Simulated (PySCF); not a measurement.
# C₆H₇FOSi: NMR shifts and electronic excitations in gas and solvents, part 2 of 2

PySCF 2.14.0. Atoms count from 0. The steps go on from the part before.

## Step 5: Ultraviolet spectrum: CAM-B3LYP/def2-SVPD

The job: settings as JSON, then the geometry in Å.

```
{"job": {"kind": "uv", "xc": "CAM-B3LYP", "basis": "def2-SVPD", "dynamic": true, "nstates": 6, "ntriplets": 0}, "charge": 0, "multiplicity": 1}
F      2.971319    -1.504702    -0.153201
Si     2.674835    -0.015112     0.418288
O      1.289896     0.586713    -0.263377
C      0.010356     0.156923    -0.081529
C     -0.294539    -1.199674     0.062799
C     -1.620587    -1.590841     0.240223
C     -2.641785    -0.643335     0.266433
C     -2.327790     0.707511     0.112304
C     -1.007441     1.112606    -0.059994
H      2.519955    -0.139897     1.889259
H      3.764723     0.883022    -0.019256
H      0.505796    -1.941808     0.015750
H     -1.853690    -2.652411     0.352252
H     -3.679312    -0.955504     0.402216
H     -3.121316     1.458484     0.128861
H     -0.742031     2.164585    -0.179853
```

With the program's defaults for keys left out, this is: TDDFT CAM-B3LYP/def2-SVPD, vertical, gas phase, core orbitals frozen in the response.

Output:

```text
coarse grid: 14656 points
cycle   1  E = -696.7339744349  dE =  1.510e+00  |g| = 7.659e-01  |ddm| = 1.512e+01
cycle   2  E = -696.6939531271  dE =  4.002e-02  |g| = 9.584e-01  |ddm| = 3.083e+00
cycle   3  E = -696.8482812687  dE = -1.543e-01  |g| = 7.116e-02  |ddm| = 1.313e+00
cycle   4  E = -696.8491294696  dE = -8.482e-04  |g| = 3.597e-02  |ddm| = 2.880e-01
cycle   5  E = -696.8494366339  dE = -3.072e-04  |g| = 1.007e-02  |ddm| = 1.366e-01
cycle   6  E = -696.8494571735  dE = -2.054e-05  |g| = 3.094e-03  |ddm| = 3.094e-02
cycle   7  E = -696.8494592663  dE = -2.093e-06  |g| = 5.412e-04  |ddm| = 9.057e-03
final grid: 139592 points
cycle   8  E = -696.9638387381  dE = -3.061e-05  |g| = 2.881e-03  |ddm| = 1.987e-01
cycle   9  E = -696.9638391250  dE = -3.869e-07  |g| = 2.861e-03  |ddm| = 2.410e-02
cycle  10  E = -696.9638408641  dE = -1.739e-06  |g| = 3.715e-04  |ddm| = 1.021e-02
cycle  11  E = -696.9638408844  dE = -2.033e-08  |g| = 1.666e-04  |ddm| = 1.190e-03
cycle  12  E = -696.9638408902  dE = -5.776e-09  |g| = 1.819e-05  |ddm| = 6.621e-04
cycle  13  E = -696.9638408903  dE = -7.867e-11  |g| = 8.697e-06  |ddm| = 9.096e-05
converged SCF energy = -696.9638408903

Static polarisability (au): isotropic 95.653, principal 64.193 98.482 124.284

Singlet excitations
state   eV       nm        f      main configurations
  1   5.2806    234.8   0.01655   H->L 0.70, H-1->L+1 0.21
  2   5.9882    207.0   0.05888   H->L+1 0.64, H-1->L 0.27
  3   6.7745    183.0   0.30914   H-1->L 0.28, H->L+1 0.20, H->L+2 0.19
  4   6.8312    181.5   0.08631   H->L+3 0.69, H-1->L 0.09
  5   6.9448    178.5   0.38185   H-1->L+1 0.52, H->L 0.21
  6   7.0196    176.6   0.30201   H->L+2 0.50, H-1->L 0.22, H->L+5 0.16
```

Wall time 2.1 min (1 thread, shared host).

The orbitals next to the gap, with their largest atomic shares:

```tsv
orbital	eV	atoms
HOMO−3	-11.12	Si1 21 %, H9 16 %, O2 16 %
HOMO−2	-10.88	O2 29 %, C3 12 %, C4 9 %
HOMO−1	-8.74	C4 21 %, C7 20 %, C8 20 %
HOMO	-8.14	C6 22 %, C3 18 %, O2 15 %
LUMO	0.55	C5 18 %, C8 18 %, C7 16 %
LUMO+1	0.78	C3 16 %, C6 16 %, C7 11 %
LUMO+2	1.29	Si1 24 %, F0 12 %, H9 10 %
```

With each of the 6 states as a Gaussian band of 0.4 eV half-width at 1/e, the curve within the window shown has maxima at 179 nm (ε 41,000) L/(mol cm). Beyond the last state computed it falls off for lack of states. The curve at chosen wavelengths:

```json
{"nm": "169", "ε (L/mol/cm)": "16135"}
{"nm": "173", "ε (L/mol/cm)": "29857"}
{"nm": "177", "ε (L/mol/cm)": "39798"}
{"nm": "180", "ε (L/mol/cm)": "40922"}
{"nm": "184", "ε (L/mol/cm)": "34145"}
{"nm": "188", "ε (L/mol/cm)": "22999"}
{"nm": "192", "ε (L/mol/cm)": "13143"}
{"nm": "196", "ε (L/mol/cm)": "7017"}
{"nm": "199", "ε (L/mol/cm)": "4651"}
{"nm": "203", "ε (L/mol/cm)": "3282"}
{"nm": "207", "ε (L/mol/cm)": "2749"}
{"nm": "211", "ε (L/mol/cm)": "2344"}
{"nm": "215", "ε (L/mol/cm)": "1891"}
{"nm": "218", "ε (L/mol/cm)": "1562"}
{"nm": "222", "ε (L/mol/cm)": "1212"}
{"nm": "226", "ε (L/mol/cm)": "992"}
{"nm": "230", "ε (L/mol/cm)": "868"}
{"nm": "234", "ε (L/mol/cm)": "783"}
{"nm": "237", "ε (L/mol/cm)": "718"}
{"nm": "241", "ε (L/mol/cm)": "614"}
{"nm": "245", "ε (L/mol/cm)": "494"}
{"nm": "249", "ε (L/mol/cm)": "373"}
{"nm": "253", "ε (L/mol/cm)": "263"}
{"nm": "256", "ε (L/mol/cm)": "195"}
{"nm": "260", "ε (L/mol/cm)": "125"}
{"nm": "264", "ε (L/mol/cm)": "76"}
```

Ground-state properties from the same run:

```tsv
property	computed
dipole moment (D)	1.32
polarisability (Å³)	14.17
HOMO–LUMO gap (eV)	8.69
−ε(HOMO) (eV)	8.14
C6 with itself (au)	3486
```

## Step 6: TDDFT and polarisability: CAM-B3LYP/def2-SVPD in benzene

Same as in step 5 but for these lines:

```diff
@@ -1,2 +1,2 @@
-{"job": {"kind": "uv", "xc": "CAM-B3LYP", "basis": "def2-SVPD", "dynamic": true, "nstates": 6, "ntriplets": 0}, "charge": 0, "multiplicity": 1}
+{"job": {"kind": "uv", "xc": "CAM-B3LYP", "basis": "def2-SVPD", "solvent": "benzene", "nstates": 6, "ntriplets": 0}, "charge": 0, "multiplicity": 1}
 F      2.971319    -1.504702    -0.153201
```

Level: TDDFT CAM-B3LYP/def2-SVPD, vertical, IEF-PCM benzene (non-equilibrium linear response), core orbitals frozen in the response.

Output:

```text
coarse grid: 14656 points
cycle   1  E = -696.7383911161  dE =  1.506e+00  |g| = 7.614e-01  |ddm| = 1.516e+01
cycle   2  E = -696.7019400011  dE =  3.645e-02  |g| = 9.434e-01  |ddm| = 2.996e+00
cycle   3  E = -696.8508283521  dE = -1.489e-01  |g| = 6.958e-02  |ddm| = 1.309e+00
cycle   4  E = -696.8516637979  dE = -8.354e-04  |g| = 3.429e-02  |ddm| = 2.844e-01
cycle   5  E = -696.8519422081  dE = -2.784e-04  |g| = 9.538e-03  |ddm| = 1.304e-01
cycle   6  E = -696.8519602490  dE = -1.804e-05  |g| = 2.777e-03  |ddm| = 2.890e-02
cycle   7  E = -696.8519618535  dE = -1.605e-06  |g| = 5.525e-04  |ddm| = 7.888e-03
final grid: 139592 points
cycle   8  E = -696.9663239025  dE = -3.078e-05  |g| = 2.866e-03  |ddm| = 1.993e-01
cycle   9  E = -696.9663243483  dE = -4.458e-07  |g| = 2.816e-03  |ddm| = 2.283e-02
cycle  10  E = -696.9663259879  dE = -1.640e-06  |g| = 3.843e-04  |ddm| = 9.199e-03
cycle  11  E = -696.9663260106  dE = -2.272e-08  |g| = 1.593e-04  |ddm| = 1.244e-03
cycle  12  E = -696.9663260161  dE = -5.468e-09  |g| = 1.843e-05  |ddm| = 6.661e-04
cycle  13  E = -696.9663260161  dE = -7.594e-11  |g| = 9.692e-06  |ddm| = 8.261e-05
converged SCF energy = -696.9663260161

Static polarisability (au): isotropic 109.376, principal 72.506 114.836 140.786

Singlet excitations
state   eV       nm        f      main configurations
  1   5.2699    235.3   0.02780   H->L 0.72, H-1->L+1 0.20
  2   5.9477    208.5   0.08729   H->L+1 0.67, H-1->L 0.25
  3   6.6558    186.3   0.74740   H-1->L 0.59, H->L+1 0.25
  4   6.7587    183.4   0.51281   H-1->L+1 0.53, H->L 0.20
  5   6.8271    181.6   0.08585   H->L+3 0.78
  6   6.9966    177.2   0.11010   H->L+2 0.74, H->L+5 0.10
```

Wall time 87 s (1 thread, shared host).

Key values: HOMO -8.12 eV, LUMO 0.59 eV; lowest singlet 5.27 eV.

## Step 7: TDDFT and polarisability: CAM-B3LYP/def2-SVPD in cyclohexane

Same as in step 6 but for these lines:

```diff
@@ -1,2 +1,2 @@
-{"job": {"kind": "uv", "xc": "CAM-B3LYP", "basis": "def2-SVPD", "solvent": "benzene", "nstates": 6, "ntriplets": 0}, "charge": 0, "multiplicity": 1}
+{"job": {"kind": "uv", "xc": "CAM-B3LYP", "basis": "def2-SVPD", "solvent": "cyclohexane", "nstates": 6, "ntriplets": 0}, "charge": 0, "multiplicity": 1}
 F      2.971319    -1.504702    -0.153201
```

Method: TDDFT CAM-B3LYP/def2-SVPD, vertical, IEF-PCM cyclohexane (non-equilibrium linear response), core orbitals frozen in the response.

Output:

```text
coarse grid: 14656 points
cycle   1  E = -696.7378558386  dE =  1.507e+00  |g| = 7.619e-01  |ddm| = 1.515e+01
cycle   2  E = -696.7010098892  dE =  3.685e-02  |g| = 9.451e-01  |ddm| = 3.004e+00
cycle   3  E = -696.8505074478  dE = -1.495e-01  |g| = 6.977e-02  |ddm| = 1.309e+00
cycle   4  E = -696.8513444387  dE = -8.370e-04  |g| = 3.448e-02  |ddm| = 2.847e-01
cycle   5  E = -696.8516261283  dE = -2.817e-04  |g| = 9.589e-03  |ddm| = 1.311e-01
cycle   6  E = -696.8516443970  dE = -1.827e-05  |g| = 2.810e-03  |ddm| = 2.905e-02
cycle   7  E = -696.8516460481  dE = -1.651e-06  |g| = 5.501e-04  |ddm| = 7.997e-03
final grid: 139592 points
cycle   8  E = -696.9660103820  dE = -3.076e-05  |g| = 2.867e-03  |ddm| = 1.992e-01
cycle   9  E = -696.9660108214  dE = -4.394e-07  |g| = 2.821e-03  |ddm| = 2.296e-02
cycle  10  E = -696.9660124720  dE = -1.651e-06  |g| = 3.829e-04  |ddm| = 9.312e-03
cycle  11  E = -696.9660124944  dE = -2.242e-08  |g| = 1.603e-04  |ddm| = 1.237e-03
cycle  12  E = -696.9660124999  dE = -5.504e-09  |g| = 1.852e-05  |ddm| = 6.655e-04
cycle  13  E = -696.9660125000  dE = -7.708e-11  |g| = 9.710e-06  |ddm| = 8.358e-05
converged SCF energy = -696.9660125000

Static polarisability (au): isotropic 107.554, principal 71.301 112.629 138.733

Singlet excitations
state   eV       nm        f      main configurations
  1   5.2710    235.2   0.02625   H->L 0.72, H-1->L+1 0.20
  2   5.9518    208.3   0.08372   H->L+1 0.66, H-1->L 0.25
  3   6.6721    185.8   0.71031   H-1->L 0.57, H->L+1 0.25
  4   6.7770    182.9   0.46617   H-1->L+1 0.48, H->L 0.19, H->L+3 0.11
  5   6.8309    181.5   0.11669   H->L+3 0.74, H-1->L+1 0.11
  6   6.9952    177.2   0.12590   H->L+2 0.73, H->L+5 0.11
```

Wall time 93 s (1 thread, shared host).

In short: HOMO -8.12 eV, LUMO 0.59 eV; lowest singlet 5.27 eV.

## Step 8: Run by run: NMR shifts

Shifts (ppm) of some atoms, chosen among heavy atoms and hydrogens apart, means over like atoms, with basis size and wall time:

```tsv
run	C5	C6	H12	H13	F0	Si1	O2	functions	time
PBE0/pcSseg-1 in benzene	136.3	128.6	7.52	7.27	-156.1	-21.6	148.6	195	65 s
PBE0/pcSseg-1 in cyclohexane	136.2	128.5	7.51	7.25	-156.0	-21.7	148.3	195	63 s
```

The continuum's effect on the ground state:

```tsv
solvent	ε	polarisation energy (Eh)	μ (D)
cyclohexane	2.02	-0.0025	1.41
benzene	2.27	-0.0029	1.42
```

## Step 9: Run by run: electronic excitations

Excitations and ground-state properties, with basis size and wall time:

```tsv
run	lowest singlet (eV)	brightest (eV)	f	gap (eV)	α (Å³)	μ (D)	functions	time
CAM-B3LYP/def2-SVPD	5.28	6.94	0.382	8.69	14.17	1.32	246	2.1 min
CAM-B3LYP/def2-SVPD in benzene	5.27	6.66	0.747	8.70	16.21	1.46	246	87 s
CAM-B3LYP/def2-SVPD in cyclohexane	5.27	6.67	0.710	8.70	15.94	1.44	246	93 s
```

The continuum's effect on the ground state:

```tsv
solvent	ε	polarisation energy (Eh)	μ (D)
cyclohexane	2.02	-0.0023	1.44
benzene	2.27	-0.0026	1.46
```

## Step 10: Outcome

This closing draws on all 2 parts.

```
                                                                        quantity                           value
                                                                     point group                              C1
                                            rotational constants (main isotopes)            3.60, 0.80, 0.68 GHz
¹³C shifts against TMS (PBE0/pcSseg-1, benzene, means over atoms taken as alike)  162.3, 136.3, 128.6, 124.6 ppm
 ¹H shifts against TMS (PBE0/pcSseg-1, benzene, means over atoms taken as alike)      7.52, 7.28, 7.27, 5.00 ppm
                               ¹⁹F shifts against CFCl3 (PBE0/pcSseg-1, benzene)                      -156.1 ppm
                                ²⁹Si shifts against TMS (PBE0/pcSseg-1, benzene)                       -21.6 ppm
                                 ¹⁷O shifts against H2O (PBE0/pcSseg-1, benzene)                       148.6 ppm
                                            lowest singlet (CAM-B3LYP/def2-SVPD)     5.28 eV (235 nm), f = 0.017
                                        brightest single state of those computed     state 5, 6.94 eV, f = 0.382
                                                        range of the shift of O2              148.3 to 148.6 ppm
                                                     range of the lowest singlet                 5.27 to 5.28 eV
```

What this shows: The optimisation took 10 steps and gained 0.157 eV; among the close pairs (by a distance rule), Si1–O2 changed most, from 1.611 to 1.657 Å. NICS(1)zz of -28 ppm above the planar ring from C3 marks a diatropic (aromatic) ring current. The lowest singlet, at 5.28 eV, is HOMO→LUMO 0.70, HOMO−1→LUMO+1 0.21 and is weak; of the 6 states computed, the strongest absorption comes from state 5 at 6.94 eV (the last state computed is bright too, and its partners may lie past the list). Across the 2 runs the shift of O2 moves most, between 148.3 (PBE0/pcSseg-1 in cyclohexane) and 148.6 ppm (PBE0/pcSseg-1 in benzene). Most of that comes from the computed reference, not from the atom's own shielding. The continuum holds electrostatics alone: no hydrogen bonds to the solvent, and the gas-phase geometry is kept. The lowest singlet runs from 5.27 eV (CAM-B3LYP/def2-SVPD in benzene) to 5.28 eV (CAM-B3LYP/def2-SVPD), while the orbital gap spans 8.69 to 8.70 eV. The lowest state need not be the same one in every run.
